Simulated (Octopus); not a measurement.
# SiTe: single point with PBE

SiTe:

```
CELL_PARAMETERS angstrom
3.76795 0.00000 0.00000
0.00000 3.76795 0.00000
0.00000 0.00000 3.76795
ATOMIC_POSITIONS crystal
Si 0.99072 0.00598 0.00756
Te 0.49668 0.51331 0.51024
```

The cell was built by a generator and needn't be a form met in nature.

The cell isn't the ideal one: atoms moved at random, drawn with an rms of 0.05 Å.

| Property | Result |
| --- | --- |
| Program | Octopus 16.4 |
| Task | single point |
| Functional | PBE |
| Potentials or basis | PseudoDojo 0.4.1 standard (PBE) |
| Grid spacing | 0.118 Å |
| k mesh | 7 × 7 × 7 |
| Occupations | fermi-dirac, width 0.05 eV |
| Spin | no spin polarisation |

```json
{
  "Largest force": "0.068 eV/Å",
  "Band gap on the k mesh": "none (metal or under the smearing width)"
}
```

Forces on the atoms (eV/Å):
```
Si  -0.042 -0.050 -0.018
Te   0.042  0.050  0.018
```

Levels at points of the mesh, in eV from the Fermi level:
```csv
k point,band 7,band 8,band 9,band 10,band 11,band 12,band 13,band 14
"(0.00, 0.00, 0.00)",-5.23,-1.67,-1.67,-1.67,3.41,3.42,4.71,4.72
```

Wall time 24 min on 1 thread of Arm Neoverse V2, on a shared host, peak memory 4 GiB.

Spin-orbit coupling is left out, which matters for the levels of Te.
